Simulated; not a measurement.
## AgH (charge -1): harmonic frequencies at the relaxed geometry, step by step

With the program's Python interface.

Run as a notebook:

In [1]:
```python
import itertools

import dft
from ase import Atoms
from ase.data import atomic_numbers, covalent_radii
import numpy as np
```

In [2]:
```python
atoms = Atoms(["Ag", "H"], positions=[
    (0.0, 0.0, 0.0),
    (0.0, 0.0, 1.755),
])
geometry = dft.Crystal.molecule_from_ase(atoms)
```

In [3]:
```python
job = (
    geometry.calculation()
    .basis(gaussian="def2-SVP")
    .correlation("MP2")
    .charge(-1)
    .spin("collinear", total=1)
)
symbols = [site.symbol for site in geometry.cartesian_sites]
start = np.array([site.position_ang for site in geometry.cartesian_sites], dtype=float)
summary = job.relax(force_tolerance=0.003, max_steps=100).run().report
end = np.array(summary["positions_ang"])
```

In [4]:
```python
# pairs closer than 1.2 times the sum of covalent radii, before or after
radius = [covalent_radii[atomic_numbers[s]] for s in symbols]
span = lambda where, i, j: np.linalg.norm(where[i] - where[j])
bonded = [(i, j) for i, j in itertools.combinations(range(len(symbols)), 2) if min(span(start, i, j), span(end, i, j)) < 1.2 * (radius[i] + radius[j])]
print("pair        before    after (A)")
for i, j in bonded:
    print(f"{symbols[i]}{i}-{symbols[j]}{j}".ljust(10), f"{span(start, i, j):8.4f} {span(end, i, j):8.4f}")
```
```text
pair        before    after (A)
Ag0-H1       1.7550   1.6661
```

In [5]:
```python
# frequencies need a stationary point, so they are taken at the relaxed geometry
minimum = dft.Crystal.molecule()
for symbol, place in zip(symbols, end):
    minimum = minimum.atom(symbol, place.tolist())
vibrating = (
    minimum.calculation()
    .basis(gaussian="def2-SVP")
    .correlation("MP2")
    .charge(-1)
    .spin("collinear", total=1)
    .phonons(temperatures=(298.15, 498.15, 100))
)
vib = vibrating.run().report["vibrations"]
sums = vib["harmonic_sums"]
modes = [m["omega_inv_cm"] for m in sums["modes_at_gamma"] if m["rigid_motion"] == "no"]
for number, w in enumerate(modes, start=1):
    print(f"mode {number:2d} {w:9.1f} 1/cm {w / 8065.544 * 1000:8.2f} meV")
print("imaginary modes:", sum(w < 0 for w in modes), " zero-point energy:", round(sums["zero_point_energy_ev"], 4), "eV")
```
```text
mode  1    1497.6 1/cm   185.67 meV
imaginary modes: 0  zero-point energy: 0.0928 eV
```

Caveats:
- The frequencies are harmonic and unscaled, in a modest basis. 
- def2 sets replace the cores of elements past krypton by effective core potentials.
- The species is open-shell (spin multiplicity 2).
- Anions want diffuse functions, which this basis lacks.
- It ran for 8.3 s on 1 thread of Intel(R) Xeon(R) Platinum 8488C (Sapphire Rapids), on a shared host, peak memory 0.18 GiB.
